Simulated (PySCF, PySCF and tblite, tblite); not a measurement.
# 2-chloro-6-methylphenol (C7H7ClO): a path driven as rotation about a bond, and NMR exchange, part 2 of 2

PySCF and tblite. Atoms count from 0. The steps go on from the part before.

### 7 Shieldings, saddle of leg 1: PBE0/pcSseg-1

What the job is given:

```
{"job": {"kind": "nmr", "xc": "PBE0", "basis": "pcSseg-1", "pop": false}, "charge": 0, "multiplicity": 1}
C     -1.410058    -1.486889    -0.737603
C     -0.524334    -0.472091    -0.082431
C     -0.865056     0.123594     1.123316
C     -0.040075     1.064915     1.712453
C      1.145883     1.430482     1.102766
C      1.495096     0.844147    -0.101932
Cl     2.968032     1.296068    -0.886474
C      0.673306    -0.107102    -0.702975
O      1.068291    -0.724620    -1.868085
H     -0.809057    -2.286541    -1.165085
H     -1.978586    -1.025044    -1.546092
H     -2.111547    -1.905859    -0.021834
H     -1.789293    -0.158403     1.605535
H     -0.319292     1.516458     2.651953
H      1.798744     2.163175     1.549437
H      0.697945    -0.272289    -2.632949
```

The log of the run:

```text
coarse grid: 14656 points
cycle   1  E = -805.6206431882  dE =  1.625e+00  |g| = 6.404e-01  |ddm| = 4.116e+00
cycle   2  E = -805.5565058498  dE =  6.414e-02  |g| = 8.718e-01  |ddm| = 1.708e+00
cycle   3  E = -805.7010781641  dE = -1.446e-01  |g| = 1.181e-01  |ddm| = 1.147e+00
cycle   4  E = -805.7041397462  dE = -3.062e-03  |g| = 4.796e-02  |ddm| = 1.949e-01
cycle   5  E = -805.7046771386  dE = -5.374e-04  |g| = 1.700e-02  |ddm| = 7.325e-02
cycle   6  E = -805.7047402273  dE = -6.309e-05  |g| = 3.528e-03  |ddm| = 2.189e-02
cycle   7  E = -805.7047431360  dE = -2.909e-06  |g| = 1.307e-03  |ddm| = 5.733e-03
final grid: 139016 points
cycle   8  E = -805.7669828573  dE = -3.559e-05  |g| = 1.017e-02  |ddm| = 4.855e-02
cycle   9  E = -805.7669637291  dE =  1.913e-05  |g| = 1.395e-02  |ddm| = 2.896e-02
cycle  10  E = -805.7670059094  dE = -4.218e-05  |g| = 1.452e-03  |ddm| = 1.799e-02
cycle  11  E = -805.7670063071  dE = -3.977e-07  |g| = 3.079e-04  |ddm| = 1.634e-03
cycle  12  E = -805.7670063251  dE = -1.805e-08  |g| = 1.309e-04  |ddm| = 4.458e-04
cycle  13  E = -805.7670063293  dE = -4.146e-09  |g| = 3.955e-05  |ddm| = 1.764e-04
cycle  14  E = -805.7670063297  dE = -3.952e-10  |g| = 9.750e-06  |ddm| = 5.445e-05
converged SCF energy = -805.7670063297

GIAO shielding tensors (ppm)
atom      isotropic    diamagn.    paramagn.     s11        s22        s33       span
  0 C      167.377     244.094     -76.718    155.350    161.323    185.456     30.106
  1 C       46.227     263.163    -216.936    -40.037     14.726    163.992    204.030
  2 C       53.602     251.034    -197.432    -47.414     49.117    159.102    206.515
  3 C       56.799     254.918    -198.119    -49.956     45.141    175.213    225.169
  4 C       53.461     250.044    -196.582    -42.397     48.226    154.555    196.952
  5 C       45.570     256.806    -211.236    -36.381     55.781    117.310    153.692
  6 Cl     753.594    1145.529    -391.934    571.896    719.643    969.244    397.348
  7 C       29.390     245.721    -216.332    -56.563     33.388    111.345    167.908
  8 O      245.880     384.624    -138.743    199.602    223.233    314.806    115.204
  9 H       28.593      28.521       0.072     22.944     29.169     33.667     10.723
 10 H       29.426      28.435       0.992     25.317     27.161     35.800     10.483
 11 H       29.578      29.028       0.550     24.227     28.685     35.822     11.595
 12 H       24.364      32.401      -8.037     20.482     24.388     28.223      7.741
 13 H       24.436      30.179      -5.743     20.920     25.528     26.860      5.940
 14 H       24.193      30.452      -6.259     19.674     24.059     28.847      9.173
 15 H       29.134      31.083      -1.949     22.944     23.592     40.865     17.921
```

Run time: 34 s. Hardware: 1 thread of INTEL XEON PLATINUM 8581C at 2.10GHz, shared host; peak memory 0.8 GiB.

This run: HOMO -7.05 eV, LUMO -0.41 eV; dipole 2.57 D.

Orbitals, density, ELF and potential are computed afterwards from the orbital file.

Frontier orbitals at PBE0/pcSseg-1, with the share of their density that lies nearest to each atom:

```tsv
orbital	energy (eV)	lies on
HOMO	-7.05	Cl6 22 %; C2, C5 about 20 % each; C7 13 %
LUMO	-0.41	C1, C2, C5 about 19 % each; C4 16 %
```

ELF in a plane through or near 13 of the atoms.

Values, 10 rows by 14 columns:
```
0.00 0.00 0.00 0.00 0.00 0.00 0.00 0.00 0.00 0.00 0.00 0.00 0.00 0.00
0.00 0.00 0.00 0.00 0.00 0.00 0.00 0.00 0.00 0.00 0.00 0.00 0.00 0.00
0.00 0.00 0.00 0.00 0.00 0.16 0.99 0.93 0.02 0.95 0.93 0.01 0.00 0.00
0.00 0.00 0.01 0.94 0.98 0.03 0.94 0.77 0.57 0.98 0.93 0.01 0.00 0.00
0.00 0.00 0.02 0.48 0.65 0.74 0.74 0.69 0.53 0.90 0.44 0.80 0.05 0.00
0.00 0.00 0.02 0.44 0.71 0.68 0.72 0.62 0.28 0.43 0.93 1.00 0.40 0.00
0.00 0.00 0.00 0.07 0.03 0.46 0.78 0.36 0.48 0.61 0.14 0.03 0.00 0.00
0.00 0.00 0.00 0.00 0.08 0.71 0.76 0.45 0.48 0.47 0.79 0.69 0.02 0.00
0.00 0.00 0.00 0.00 0.00 0.02 0.11 0.01 0.66 0.84 0.56 0.16 0.00 0.00
0.00 0.00 0.00 0.00 0.00 0.00 0.00 0.00 0.04 0.07 0.02 0.00 0.00 0.00
```
The map spans 11.6 Å across and 10.4 Å up, centred on the molecule. Atoms in the plane (x, y in Å): C0 (-2.1, 0.4), C1 (-0.7, 0.3), C2 (0.1, 1.4), C3 (1.5, 1.3), C4 (2.1, 0.1), C5 (1.4, -1.1), Cl6 (2.1, -2.6), C7 (0.0, -1.0), O8 (-0.8, -2.1), H11 (-2.5, 1.4), H12 (-0.3, 2.4), H13 (2.1, 2.2), H14 (3.2, 0.0).

log10 of the density (e/Å³) in the same plane.

Ten even steps from '0' (-4.0) to '9' (2.0):
```
0000000000000000000000000000
0000000000000000000000000000
0000000000011111001100000000
0000000001223332222221000000
0000001122345544344443100000
0000123333456665556653210000
0000234554456766667654210000
0001235666556797787654321000
0001245676667766677655432100
0001345687779665568876543100
0001245666667765667766543100
0001234555556887787655432100
0000123344567776776654321000
0000011245687665667665432000
0000000235677655568875432000
0000000124555544567765432000
0000000012334333456654321000
0000000000111122344433210000
0000000000000001223322100000
0000000000000000011100000000
```
The map spans 11.6 Å across and 10.4 Å up, centred on the molecule. Atoms in the plane (x, y in Å): C0 (-2.1, 0.4), C1 (-0.7, 0.3), C2 (0.1, 1.4), C3 (1.5, 1.3), C4 (2.1, 0.1), C5 (1.4, -1.1), Cl6 (2.1, -2.6), C7 (0.0, -1.0), O8 (-0.8, -2.1), H11 (-2.5, 1.4), H12 (-0.3, 2.4), H13 (2.1, 2.2), H14 (3.2, 0.0).

On the surface of density 0.002 e/bohr³ the electrostatic potential runs from -1.34 V near O8 to 2.27 V near H15.

### 8 Shieldings, end: PBE0/pcSseg-1

What the job is given:

```
{"job": {"kind": "nmr", "xc": "PBE0", "basis": "pcSseg-1", "pop": false}, "charge": 0, "multiplicity": 1}
C     -1.406293    -0.154406    -0.940542
C     -0.512346     0.867104    -0.312141
C     -0.766407     1.410488     0.935993
C      0.075724     2.356520     1.496406
C      1.198514     2.777803     0.808357
C      1.460342     2.240526    -0.438168
Cl     2.871116     2.751109    -1.333866
C      0.622641     1.289274    -1.015391
O      0.872544     0.760841    -2.234148
H     -0.838106    -1.053572    -1.172072
H     -1.803528     0.226856    -1.879802
H     -2.230078    -0.408839    -0.280160
H     -1.641599     1.086063     1.478784
H     -0.140177     2.767679     2.469952
H      1.865769     3.513265     1.229129
H      1.687940     1.158684    -2.578115
```

The log of the run:

```text
coarse grid: 14656 points
cycle   1  E = -805.6319136816  dE =  1.647e+00  |g| = 6.338e-01  |ddm| = 4.110e+00
cycle   2  E = -805.5519307406  dE =  7.998e-02  |g| = 9.023e-01  |ddm| = 1.697e+00
cycle   3  E = -805.7108555021  dE = -1.589e-01  |g| = 1.262e-01  |ddm| = 1.148e+00
cycle   4  E = -805.7144582272  dE = -3.603e-03  |g| = 4.448e-02  |ddm| = 1.958e-01
cycle   5  E = -805.7149084821  dE = -4.503e-04  |g| = 1.668e-02  |ddm| = 6.759e-02
cycle   6  E = -805.7149691004  dE = -6.062e-05  |g| = 4.121e-03  |ddm| = 2.007e-02
cycle   7  E = -805.7149732680  dE = -4.168e-06  |g| = 1.387e-03  |ddm| = 6.252e-03
final grid: 139016 points
cycle   8  E = -805.7773136049  dE = -3.743e-05  |g| = 1.089e-02  |ddm| = 4.944e-02
cycle   9  E = -805.7772871442  dE =  2.646e-05  |g| = 1.568e-02  |ddm| = 2.898e-02
cycle  10  E = -805.7773398813  dE = -5.274e-05  |g| = 1.646e-03  |ddm| = 1.848e-02
cycle  11  E = -805.7773403977  dE = -5.164e-07  |g| = 3.014e-04  |ddm| = 1.818e-03
cycle  12  E = -805.7773404152  dE = -1.746e-08  |g| = 9.345e-05  |ddm| = 4.322e-04
cycle  13  E = -805.7773404169  dE = -1.690e-09  |g| = 4.134e-05  |ddm| = 1.411e-04
cycle  14  E = -805.7773404173  dE = -4.220e-10  |g| = 1.205e-05  |ddm| = 5.469e-05
converged SCF energy = -805.7773404173

GIAO shielding tensors (ppm)
atom      isotropic    diamagn.    paramagn.     s11        s22        s33       span
  0 C      166.924     245.282     -78.359    155.369    159.970    185.432     30.063
  1 C       55.772     260.014    -204.242    -21.923     21.489    167.751    189.675
  2 C       52.177     249.395    -197.218    -49.483     48.297    157.717    207.200
  3 C       62.046     254.920    -192.874    -41.461     52.852    174.746    216.206
  4 C       54.954     249.982    -195.029    -40.906     49.147    156.620    197.526
  5 C       58.436     258.971    -200.535    -13.563     78.002    110.868    124.431
  6 Cl     801.341    1145.591    -344.250    616.931    785.826   1001.266    384.335
  7 C       30.182     244.202    -214.020    -50.174     18.658    122.062    172.236
  8 O      213.355     387.933    -174.578    170.211    202.838    267.016     96.804
  9 H       29.074      30.014      -0.939     24.031     28.190     35.001     10.970
 10 H       29.104      27.942       1.162     24.184     27.971     35.157     10.973
 11 H       29.657      30.377      -0.720     24.309     28.838     35.826     11.517
 12 H       24.377      32.261      -7.884     20.605     24.472     28.054      7.449
 13 H       24.685      29.646      -4.961     21.025     26.115     26.915      5.891
 14 H       24.267      29.724      -5.458     19.686     24.224     28.890      9.203
 15 H       25.762      30.540      -4.779     14.554     27.289     35.442     20.888
```

It took 25 s on 1 thread of INTEL XEON PLATINUM 8581C at 2.10GHz, shared host; peak memory 0.82 GiB.

This run: HOMO -6.68 eV, LUMO -0.38 eV; dipole 0.77 D.

### 9 Barriers, rates and exchange

What the job is given:

```
{"job": {"smiles": "Cc1cccc(Cl)c1O", "charge": 0, "mult": 1, "motion": "rotation", "what": "aryl ether", "atoms": [7, 8], "drives": [{"terms": [["t", [5, 7, 8, 15], 0.5], ["t", [1, 7, 8, 15], 0.5]], "by": 180, "n": 12}], "study": "path", "level": {"kind": "nmr", "xc": "PBE0", "basis": "pcSseg-1"}, "fields": [60, 80, 250], "first": 3, "seed": 706, "kind": "path"}, "charge": 0, "multiplicity": 1}
C     -1.302863    -0.063549    -1.053514
C     -0.412397     0.934502    -0.366123
C     -0.732506     1.438079     0.885852
C      0.084503     2.356461     1.520180
C      1.245223     2.789328     0.905271
C      1.577211     2.295803    -0.343051
Cl     3.021573     2.822236    -1.129380
C      0.760725     1.368830    -0.991816
O      1.142506     0.922961    -2.215436
H     -0.773280    -0.999433    -1.240878
H     -1.669237     0.326596    -2.004831
H     -2.163955    -0.286151    -0.429791
H     -1.638008     1.102530     1.369214
H     -0.181726     2.736538     2.493840
H      1.895339     3.504660     1.382282
H      0.494796     0.291037    -2.548748
```

The log of the run:

```text
stationary points (kcal/mol above the start)
  n  kind          group   xTB      DFT    lowest mode
  0  minimum      Cs       0.00     0.00     109.2
  1  saddle       C1       4.42     2.59    -422.1
  2  minimum      Cs      -3.27    -3.90      61.7

GFN2-xTB energies: T/K, barrier G, reaction G (kcal/mol), k forward, k back (1/s)
 150.00     3.53    -3.43   4.57e+07        465
 200.00     3.51    -3.44   1.21e+09   2.09e+05
 250.00     3.52    -3.45   8.75e+09   8.48e+06
 298.15     3.54    -3.45   3.17e+10   9.44e+07
 350.00     3.58    -3.44   8.53e+10    6.1e+08
 400.00     3.63    -3.42   1.74e+11   2.35e+09
 500.00     3.77    -3.38   4.71e+11   1.57e+10

PBE0/pcSseg-1 + D3(BJ) energies: T/K, barrier G, reaction G (kcal/mol), k forward, k back (1/s)
 150.00     1.69    -4.06   2.18e+10   2.67e+04
 200.00     1.68    -4.07   1.23e+11   4.36e+06
 250.00     1.68    -4.08   3.54e+11   9.62e+07
 298.15     1.70    -4.08   7.05e+11   7.24e+08
 350.00     1.74    -4.07    1.2e+12   3.46e+09
 400.00     1.79    -4.05   1.76e+12   1.07e+10
 500.00     1.93    -4.01   2.99e+12    5.3e+10
```

Barriers by level (kcal/mol; entropies in cal/(mol K)). Zero-point and thermal terms come from xTB in every row. ΔG‡ leaves symmetry out; the rate counts equivalent paths (a factor of 2); effective ΔG‡, where given, is the barrier that would give that rate by Eyring's equation alone:

```tsv
level	ΔE‡	with zero-point	ΔH‡	ΔS‡	ΔG‡ (298 K)	ΔE of reaction	k at 298 K (1/s)	effective ΔG‡
GFN2-xTB	4.43	3.61	3.52	-0.1	3.54	-3.27	3.2e+10	3.13
PBE0/pcSseg-1 + D3(BJ)	2.59	1.77	1.68	-0.1	1.70	-3.90	7e+11	1.29
```

Sites that the driver pairs across this motion, and where their lines would merge (no couplings; faster rotations, inversion at nitrogen or exchange between molecules can average them sooner):

```tsv
nucleus	sites: shielding (ppm)	proton frequency (MHz)	spread (Hz)	coalescence (K)	lines at 298 K
$^{13}$C	C1: 61.6; C1 (end): 55.8	250	366	not given	–
$^{1}$H	H15: 26.95; H15 (end): 25.76	250	296	not given	–
$^{13}$C	C4: 51.5; C4 (end): 55.0	250	214	not given	–
$^{13}$C	C5: 55.9; C5 (end): 58.4	250	157	not given	–
$^{13}$C	C0: 169.3; C0 (end): 166.9	250	147	not given	–
$^{13}$C	C7: 28.8; C7 (end): 30.2	250	86	not given	–
$^{13}$C	C2: 53.4; C2 (end): 52.2	250	79	not given	–
$^{1}$H	H9, H10, H11: 29.40; H9, H10, H11 (end): 29.28	250	30	not given	–
```

A dash: the driver gave no coalescence for this row (it judged the minor form too scarce).

Rows that set an atom against itself at the end compare its shielding in the two forms.

### 10 Outcome

This closing draws on all 2 parts.

| quantity | value |
| --- | --- |
| barrier (PBE0/pcSseg-1 + D3(BJ)) | ΔE‡ 2.6, ΔG‡(298 K) 1.7 kcal/mol |
| barrier (GFN2-xTB) | ΔE‡ 4.4 kcal/mol |
| rate at 298 K | 7e+11 s⁻¹ |
| end of the path | -3.9 kcal/mol from the start |

DFT puts the top 2.6 kcal/mol above the start (xTB: 4.4); the rate from the DFT barrier is 7e+11 s⁻¹ at 298 K. An error of 1.4 kcal/mol changes that rate tenfold.

Hardware used for the timed runs behind this: one thread of Intel Xeon Platinum 8581C. The machines were shared with other jobs.
